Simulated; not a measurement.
# 10 H2O + 1 CO2 in a periodic box: molecular dynamics, part 2 of 3

The plan is to see how the packed molecules move, order and perhaps react. The start is relaxed first. Runs: 300 steps of 0.5 fs under a Langevin thermostat at 400 K; 400 steps of 0.5 fs at constant energy, with velocities drawn for 400 K. The molecules were packed at random to 1.017 g/cm³.

DFT PBE+D3(BJ), plane waves, PAW, scalar-relativistic, no spin polarisation. The steps go on from the part before.

**6. The trajectory**

One step in 16; energies are changes from step 0; msd is the mean square displacement from the start, the centre of mass held:

| time (fs) | T (K) | potential energy change (meV/atom) | msd C (Å²) | msd H (Å²) | msd O (Å²) |
| --- | --- | --- | --- | --- | --- |
| 0.0 | 388 | 0.0 | 0.000 | 0.000 | 0.000 |
| 8.0 | 249 | 28.0 | 0.002 | 0.028 | 0.003 |
| 16.0 | 268 | 27.4 | 0.009 | 0.050 | 0.010 |
| 24.0 | 287 | 34.2 | 0.025 | 0.063 | 0.019 |
| 32.0 | 374 | 32.0 | 0.059 | 0.081 | 0.028 |
| 40.0 | 366 | 28.6 | 0.090 | 0.095 | 0.043 |
| 48.0 | 335 | 33.5 | 0.103 | 0.118 | 0.060 |
| 56.0 | 367 | 31.7 | 0.109 | 0.152 | 0.076 |
| 64.0 | 330 | 42.4 | 0.153 | 0.195 | 0.094 |
| 72.0 | 335 | 39.8 | 0.216 | 0.233 | 0.108 |
| 80.0 | 343 | 38.0 | 0.250 | 0.206 | 0.119 |
| 88.0 | 355 | 39.8 | 0.252 | 0.197 | 0.139 |
| 96.0 | 377 | 41.8 | 0.247 | 0.217 | 0.159 |
| 104.0 | 345 | 47.6 | 0.247 | 0.195 | 0.180 |
| 112.0 | 403 | 44.9 | 0.285 | 0.198 | 0.198 |
| 120.0 | 392 | 47.3 | 0.362 | 0.221 | 0.219 |
| 128.0 | 425 | 50.4 | 0.354 | 0.258 | 0.238 |
| 136.0 | 421 | 45.5 | 0.257 | 0.269 | 0.258 |
| 144.0 | 392 | 50.9 | 0.210 | 0.267 | 0.275 |
| 150.0 | 368 | 49.2 | 0.242 | 0.234 | 0.283 |

time (fs), T (K) and a bar:
```
      0.0        388 #######################
      6.5        272 ####
     13.0        249 
     19.5        284 ######
     26.0        321 ############
     32.5        380 ######################
     39.0        356 ##################
     45.5        366 ###################
     52.0        284 ######
     58.5        348 ################
     65.0        335 ##############
     71.5        329 #############
     78.5        314 ###########
     85.0        361 ###################
     91.5        346 ################
     98.0        351 #################
    104.5        362 ###################
    111.0        385 ######################
    117.5        380 ######################
    124.0        407 ##########################
    130.5        396 ########################
    137.0        431 ##############################
    143.5        371 ####################
    150.0        368 ####################
```

Pair distribution over the second half of the run:

| r (Å) | g H–H | g O–H | g O–O |
| --- | --- | --- | --- |
| 0.68 | 0.00 | 0.00 | 0.00 |
| 0.84 | 0.00 | 1.77 | 0.00 |
| 1.00 | 0.00 | 13.35 | 0.00 |
| 1.16 | 0.00 | 0.44 | 0.00 |
| 1.32 | 0.05 | 0.01 | 0.00 |
| 1.48 | 1.65 | 0.21 | 0.00 |
| 1.64 | 2.03 | 1.28 | 0.00 |
| 1.80 | 0.30 | 1.10 | 0.00 |
| 1.96 | 0.94 | 0.60 | 0.00 |
| 2.12 | 1.48 | 0.22 | 0.00 |
| 2.28 | 1.48 | 0.17 | 0.34 |
| 2.44 | 1.36 | 0.35 | 0.52 |
| 2.60 | 0.75 | 0.46 | 1.87 |
| 2.76 | 0.52 | 0.61 | 2.22 |
| 2.92 | 0.65 | 0.95 | 1.72 |
| 3.08 | 0.64 | 1.28 | 0.87 |
| 3.24 | 0.60 | 1.43 | 0.82 |
| 3.40 | 0.93 | 1.25 | 0.90 |

First peaks of g(r) (not always the tallest), and, where a minimum follows, the mean number of second-named atoms round a first-named one up to the next minimum:

| pair | peak (Å) | height | minimum (Å) | neighbours |
| --- | --- | --- | --- | --- |
| H–H | 1.56 | 2.6 | 1.80 | 1.0 |
| O–H | 1.00 | 13.3 | 1.24 | 1.7 |
| O–O | 2.68 | 2.4 | 3.16 | 3.6 |

**7. Snapshots as a file**

Extended XYZ, with forces in eV/Å:

```xyz
33
Lattice="7.153 0.000 0.000 0.000 7.153 0.000 0.000 0.000 7.153" Properties=species:S:1:pos:R:3:forces:R:3 pbc="T T T" time_fs=50.0 T=346 dE=0.9300
O     1.682    2.301    1.641   -2.820   -1.247    0.658
H     2.225    2.898    1.175    1.462    1.708   -1.083
H     0.736    2.491    1.326    1.480   -0.633    0.532
O     2.742    3.106    5.050   -0.153   -0.586    0.367
H     2.422    2.188    5.253    0.302    0.210   -0.423
H     3.089    3.424    5.930   -0.171    0.306   -0.262
O     0.517    4.354    4.712    0.079   -0.893   -0.499
H     0.509    5.272    4.977    0.633    0.712    0.409
H     1.455    3.892    4.755   -0.326    0.720    0.296
O     5.006    7.419    4.070   -0.156   -0.606    1.073
H     4.415    7.526    3.315   -0.379    0.123   -0.709
H     4.400    6.921    4.674    0.643    0.488   -0.249
O     6.392    4.463    2.450   -1.171    0.998    0.783
H     5.545    4.725    2.907    0.735   -0.291   -0.794
H     7.018    4.591    3.224    0.219   -0.631   -0.155
O     5.822    2.527    0.824   -0.795   -0.031    1.914
H     6.126    3.267    1.444   -0.176   -0.287   -0.581
H     6.186    2.529   -0.061    0.653   -0.001   -1.288
O     3.595    3.998    0.306    0.153   -1.208   -0.275
H     4.081    4.833    0.360    0.256    0.039   -0.118
H     4.310    3.257    0.282   -0.126    1.082    0.746
O     1.617    0.309    4.987    0.843   -0.879   -0.845
H     0.890    0.919    4.960   -1.508    0.925    0.422
H     1.751    0.132    4.011    0.479    0.009    0.624
O     2.782    7.087    2.524   -0.268    0.643   -0.395
H     2.422    7.880    2.027    0.026    0.058    0.334
H     2.465    6.361    1.981   -0.066   -0.542   -0.207
O     6.489    2.087    5.521    0.546   -0.201    0.259
H     6.725    2.965    5.167    0.109    0.446   -0.323
H     5.795    1.696    4.966   -0.408   -0.397   -0.427
C     6.708    6.433    0.104   -1.932   -0.324   -1.098
O     7.736    6.723    0.528    1.256    0.224    0.763
O     5.675    6.162   -0.406    0.580    0.065    0.551
33
Lattice="7.153 0.000 0.000 0.000 7.153 0.000 0.000 0.000 7.153" Properties=species:S:1:pos:R:3:forces:R:3 pbc="T T T" time_fs=100.0 T=352 dE=1.4406
O     1.693    2.198    1.349    2.638    0.617   -0.610
H     2.016    3.101    1.071   -0.379   -0.804    0.461
H     0.788    2.202    1.558   -2.216    0.375    0.286
O     2.817    3.060    5.053   -0.437   -0.361   -2.209
H     2.640    2.068    4.989    0.060    0.722    0.754
H     2.913    3.323    5.960    0.379    0.209    1.443
O     0.562    4.406    4.648    0.577   -3.408   -1.236
H     0.911    5.187    5.011    0.830    1.984    0.735
H     1.416    3.738    4.606   -0.857    1.337    0.532
O     4.843    7.626    4.117    0.236   -0.028   -0.359
H     4.288    7.549    3.298   -0.171   -0.175    0.935
H     4.352    7.396    4.927   -0.343   -0.204   -0.663
O     6.311    4.320    2.376    1.556   -0.698    0.157
H     5.646    4.983    2.517   -0.695    0.643    0.425
H     6.947    4.343    3.175   -0.803    0.339   -0.408
O     5.627    2.390    0.688   -0.188    0.034    0.874
H     6.085    3.039    1.299   -0.203   -0.283   -0.588
H     6.093    2.196   -0.162    0.009    0.317    0.002
O     3.562    4.168    0.404   -1.516   -0.772    0.344
H     4.056    4.937    0.207    0.569    1.907   -0.578
H     4.288    3.560    0.608    0.716   -1.357    0.090
O     1.862    0.648    5.156    2.036   -1.424   -1.432
H     1.006    1.045    5.207   -1.989    0.851    0.025
H     2.031    0.451    4.178   -0.333   -0.142    0.900
O     2.714    7.127    2.419   -0.275    0.202    0.487
H     2.396    8.036    2.123    0.004   -0.612   -0.484
H     2.081    6.456    2.080    0.449    0.618    0.046
O     6.477    1.962    5.347    1.118   -0.854    1.093
H     6.668    2.894    5.246   -0.112    1.005   -0.595
H     5.743    1.614    4.798   -0.303    0.112   -0.666
C     6.889    6.445   -0.073   -1.647   -0.550   -1.967
O     7.810    6.786    0.534    0.688    0.161    0.956
O     6.017    6.120   -0.809    0.603    0.239    1.250
33
Lattice="7.153 0.000 0.000 0.000 7.153 0.000 0.000 0.000 7.153" Properties=species:S:1:pos:R:3:forces:R:3 pbc="T T T" time_fs=150.0 T=368 dE=1.6252
O     1.819    2.074    0.914    0.091    1.935    0.227
H     2.297    2.981    0.914   -0.942   -1.402    0.163
H     0.875    2.259    1.142    0.870    0.029   -0.207
O     2.944    3.260    4.852    0.177    0.685    1.121
H     2.462    2.399    5.040    0.403    0.165    0.270
H     3.253    3.649    5.735   -0.562   -0.781   -1.123
O     0.653    4.460    4.300    1.863    1.132    1.456
H     0.737    5.323    4.804   -0.782   -0.769   -0.743
H     1.647    4.155    4.514   -1.151   -0.502   -0.750
O     4.709    7.560    4.170    0.715   -0.175   -0.891
H     4.139    7.481    3.367    0.446   -0.067   -0.783
H     3.944    7.725    4.701   -0.691    0.386    1.776
O     6.250    4.521    2.064   -0.373   -0.148    1.894
H     5.457    4.368    2.662    0.689    0.264   -1.089
H     6.928    4.677    2.807   -0.236   -0.265   -0.838
O     5.230    2.413    0.526   -0.267   -1.409   -2.494
H     5.874    2.924    0.996    1.069    1.041    0.892
H     5.655    2.212   -0.408   -0.730    0.372    1.361
O     3.595    4.471    0.615   -0.416    0.339   -0.381
H     4.074    5.293    0.368   -0.115   -0.712    0.062
H     4.212    3.690    0.478    0.405    0.235    0.148
O     1.677    0.766    5.140    1.030   -0.447   -1.011
H     0.780    1.129    5.188   -0.891    0.413    0.054
H     1.796    0.548    4.168    0.028   -0.050    0.588
O     2.708    7.402    2.602   -1.072   -0.566   -2.382
H     2.299    8.120    1.933    0.925   -0.826    0.922
H     2.690    6.562    2.034   -0.107    1.296    1.130
O     6.449    2.039    5.189    0.185    1.639   -0.746
H     6.814    2.987    5.061   -0.416   -1.186   -0.153
H     5.886    1.818    4.370    0.243   -0.207    1.323
C     6.972    6.574   -0.045    2.407   -0.161    1.066
O     7.868    6.915    0.635   -1.108    0.054   -0.002
O     6.242    6.101   -0.803   -1.688   -0.315   -0.861
```

Reading of run 1. Against a set 400 K the second half averages 376 K with a spread of 36 K (in equilibrium 33 atoms would scatter by about 57 K, over a far longer run). Over the second half C atoms stand 0.5 Å (root mean square) from where they began, and the farthest move is 1.3 Å.

**8. Run 2**

400 steps of 0.5 fs at constant energy, with velocities drawn for 400 K, starting from the last frame of an earlier run, with new velocities.

input.yaml reads:

```yaml
accuracy: low
crystal:
  lattice:
    - [7.15309, 0.0, 0.0]
    - [0.0, 7.15309, 0.0]
    - [0.0, 0.0, 7.15309]
  atoms:
    - { symbol: O, position: [0.25435497, 0.2899672, 0.12775932] }
    - { symbol: H, position: [0.32117809, 0.41669776, 0.12781007] }
    - { symbol: H, position: [0.12232501, 0.31579775, 0.15963904] }
    - { symbol: O, position: [0.41156452, 0.45570677, 0.67832417] }
    - { symbol: H, position: [0.34413111, 0.33532752, 0.70453838] }
    - { symbol: H, position: [0.4547132, 0.51015877, 0.80172984] }
    - { symbol: O, position: [0.09133065, 0.62355148, 0.60119303] }
    - { symbol: H, position: [0.10297858, 0.74422756, 0.67164157] }
    - { symbol: H, position: [0.23030639, 0.58086621, 0.63112816] }
    - { symbol: O, position: [0.65831292, 1.0568266, 0.58296731] }
    - { symbol: H, position: [0.57867769, 1.04590859, 0.47067467] }
    - { symbol: H, position: [0.55135194, 1.07994599, 0.65724214] }
    - { symbol: O, position: [0.87374499, 0.63209135, 0.28861714] }
    - { symbol: H, position: [0.76295933, 0.61064548, 0.37211895] }
    - { symbol: H, position: [0.96849179, 0.65385842, 0.39236123] }
    - { symbol: O, position: [0.73116961, 0.33733224, 0.07348854] }
    - { symbol: H, position: [0.82116041, 0.40884084, 0.1392385] }
    - { symbol: H, position: [0.7905256, 0.30919903, -0.05698322] }
    - { symbol: O, position: [0.50262961, 0.62503809, 0.08591963] }
    - { symbol: H, position: [0.56958326, 0.73996556, 0.05149517] }
    - { symbol: H, position: [0.58889884, 0.51590661, 0.06685251] }
    - { symbol: O, position: [0.23450018, 0.1071368, 0.71850778] }
    - { symbol: H, position: [0.10899528, 0.15785769, 0.72535681] }
    - { symbol: H, position: [0.25104932, 0.07660992, 0.58271432] }
    - { symbol: O, position: [0.37861341, 1.03476514, 0.36377419] }
    - { symbol: H, position: [0.32142509, 1.13515289, 0.27029627] }
    - { symbol: H, position: [0.37604014, 0.91739241, 0.28434827] }
    - { symbol: O, position: [0.90158155, 0.28509182, 0.72541775] }
    - { symbol: H, position: [0.9525723, 0.41752949, 0.70752339] }
    - { symbol: H, position: [0.82286244, 0.25422195, 0.61099891] }
    - { symbol: C, position: [0.97465085, 0.91910906, -0.00634823] }
    - { symbol: O, position: [1.09997886, 0.96675753, 0.08877128] }
    - { symbol: O, position: [0.87265495, 0.85289086, -0.11226006] }
basis:
  ecutwfc: 420.0
kpoints:
  mp_grid: { grid: [1, 1, 1] }
hamiltonian:
  xc: pbe
  dispersion: d3bj
scf:
  occupations: { method: fermi_dirac, width: 0.05 }
  lower_state_search: "off"
md:
  timestep: 0.5
  n_steps: 400
  ensemble: nve
  temperature: 400.0
  initial_velocities: maxwell_boltzmann
  seed: 551731
```

Command:

```bash
$ dft run input.yaml --threads 1 --pin off --max-ram 3072MiB --backend cpu --events-out ev --progress --plain --runs-dir out
```

Output (excerpt; [...] marks lines left out):

```text
Warning: md: disabling space-group detection — thermal motion breaks the input geometry's symmetry, so no spatial operation reduces the k-mesh or symmetrises the density; time reversal is kept, so that k and −k are solved as one point where they differ and the mesh holds both, and exact [...]
Warning: RAYON_NUM_THREADS=1 ignored (pool sized by the plan → 1); use --threads N
[...]
Pseudopotentials: kind: paw
Pseudopotential: O, paw, valence charge 6, recommended cutoff 420 eV (normal), O.paw
Pseudopotential: H, paw, valence charge 1, recommended cutoff 420 eV (normal), H.paw
[...]
md step     6: t =     3.00 fs  T =   453.6 K  F+E_penalty+E_count = -7381.01964252 eV  E_kin = 1.876241 eV  conserved = -7379.14340154 eV  (4 SCF iters)
[...]
md step     9: t =     4.50 fs  T =   427.0 K  F+E_penalty+E_count = -7380.90771932 eV  E_kin = 1.766336 eV  conserved = -7379.14138351 eV  (4 SCF iters)
md step    10: t =     5.00 fs  T =   410.7 K  F+E_penalty+E_count = -7380.83838376 eV  E_kin = 1.698664 eV  conserved = -7379.13971973 eV  (8 SCF iters)
md step    11: t =     5.50 fs  T =   400.0 K  F+E_penalty+E_count = -7380.79343584 eV  E_kin = 1.654733 eV  conserved = -7379.13870248 eV  (4 SCF iters)
```

**9. More of the same log: dynamics from the last frame of the run before**

The log, continued (excerpt; [...] marks lines left out):

```text
md step    12: t =     6.00 fs  T =   398.9 K  F+E_penalty+E_count = -7380.78893222 eV  E_kin = 1.649969 eV  conserved = -7379.13896308 eV  (4 SCF iters)
[...]
md step    27: t =    13.50 fs  T =   412.3 K  F+E_penalty+E_count = -7380.84774995 eV  E_kin = 1.705430 eV  conserved = -7379.14232029 eV  (4 SCF iters)
[...]
  atom   4  O     -1.05445893     0.71054524    -0.27607455
  atom   5  H     -0.50041964    -0.10992101     0.12795691
  atom   6  H      0.43165263     0.01025456     0.97546590
  atom   7  O      1.63739878    -0.46280973     0.57546365
  atom   8  H     -0.28285000     0.15708362    -0.30845025
[...]
--- MD trajectory: 400 steps, t = 0.0 → 200.0 fs ---
  final state: T = 382.5 K   F+E_penalty+E_count = -7380.72306323 eV   E_kin = 1.582243 eV
  conserved energy: peak-to-peak 1.141e-2 eV (3.458e-4 eV/atom) over 200.0 fs
```

Wall time 5.7 min (1 thread of Intel Xeon 6975P-C (Granite Rapids), shared host); peak memory 0.45 GiB.

**10. What the atoms did**

The trajectory, every 29 steps (energies from step 0); msd is the mean square displacement from the start, the centre of mass held:

| time (fs) | T (K) | potential energy change (meV/atom) | total energy change (meV/atom) | msd H (Å²) | msd O (Å²) | msd C (Å²) |
| --- | --- | --- | --- | --- | --- | --- |
| 0.0 | 400 | 0.0 | 0.00 | 0.000 | 0.000 | 0.000 |
| 14.5 | 392 | 0.9 | -0.02 | 0.110 | 0.012 | 0.008 |
| 29.0 | 364 | 4.5 | -0.03 | 0.272 | 0.042 | 0.027 |
| 43.5 | 460 | -7.7 | -0.15 | 0.400 | 0.089 | 0.012 |
| 58.0 | 398 | 0.1 | -0.12 | 0.584 | 0.155 | 0.009 |
| 72.5 | 418 | -2.3 | -0.09 | 0.830 | 0.234 | 0.027 |
| 87.0 | 409 | -1.2 | -0.03 | 1.019 | 0.319 | 0.037 |
| 101.5 | 430 | -3.7 | -0.02 | 1.082 | 0.406 | 0.034 |
| 116.0 | 400 | 0.0 | -0.01 | 1.135 | 0.493 | 0.047 |
| 130.5 | 446 | -5.9 | -0.09 | 1.127 | 0.588 | 0.064 |
| 145.0 | 412 | -1.5 | 0.03 | 1.190 | 0.685 | 0.086 |
| 159.5 | 454 | -6.8 | -0.01 | 1.298 | 0.779 | 0.121 |
| 174.0 | 434 | -4.3 | -0.01 | 1.499 | 0.885 | 0.137 |
| 188.5 | 419 | -2.5 | -0.07 | 1.582 | 1.018 | 0.131 |
| 200.0 | 383 | 2.1 | -0.07 | 1.606 | 1.116 | 0.168 |

time (fs), T (K) and a bar:
```
      0.0        400 #######
      8.5        416 ###########
     17.5        414 ###########
     26.0        410 ##########
     35.0        436 #################
     43.5        460 #######################
     52.0        408 ##########
     61.0        407 #########
     69.5        380 ##
     78.5        410 ##########
     87.0        409 ##########
     95.5        395 ######
    104.5        488 ##############################
    113.0        483 #############################
    121.5        371 
    130.5        446 ###################
    139.0        447 ####################
    148.0        480 ############################
    156.5        487 ##############################
    165.0        466 ########################
    174.0        434 ################
    182.5        427 ###############
    191.5        420 #############
    200.0        383 ###
```

Pair distribution over the second half of the run:

| r (Å) | g H–H | g O–H | g O–O |
| --- | --- | --- | --- |
| 0.68 | 0.00 | 0.00 | 0.00 |
| 0.84 | 0.00 | 1.86 | 0.00 |
| 1.00 | 0.00 | 13.42 | 0.00 |
| 1.16 | 0.00 | 0.33 | 0.00 |
| 1.32 | 0.08 | 0.01 | 0.00 |
| 1.48 | 1.79 | 0.27 | 0.00 |
| 1.64 | 2.03 | 0.80 | 0.00 |
| 1.80 | 0.14 | 1.18 | 0.00 |
| 1.96 | 0.50 | 0.84 | 0.00 |
| 2.12 | 1.08 | 0.41 | 0.00 |
| 2.28 | 1.39 | 0.15 | 0.34 |
| 2.44 | 1.49 | 0.19 | 0.53 |
| 2.60 | 1.22 | 0.41 | 1.57 |
| 2.76 | 0.84 | 0.63 | 2.28 |
| 2.92 | 0.54 | 1.08 | 1.87 |
| 3.08 | 0.66 | 1.23 | 1.18 |
| 3.24 | 0.68 | 1.43 | 0.77 |
| 3.40 | 0.92 | 1.45 | 1.31 |

First peaks of g(r) (not always the tallest), and, where a minimum follows, the mean number of second-named atoms round a first-named one up to the next minimum:

| pair | peak (Å) | height | minimum (Å) | neighbours |
| --- | --- | --- | --- | --- |
| H–H | 1.56 | 2.8 | 1.80 | 1.0 |
| O–H | 1.00 | 13.4 | 1.24 | 1.7 |
| O–O | 2.76 | 2.3 | 3.24 | 4.0 |

(Part 2 of 3 ends here.)
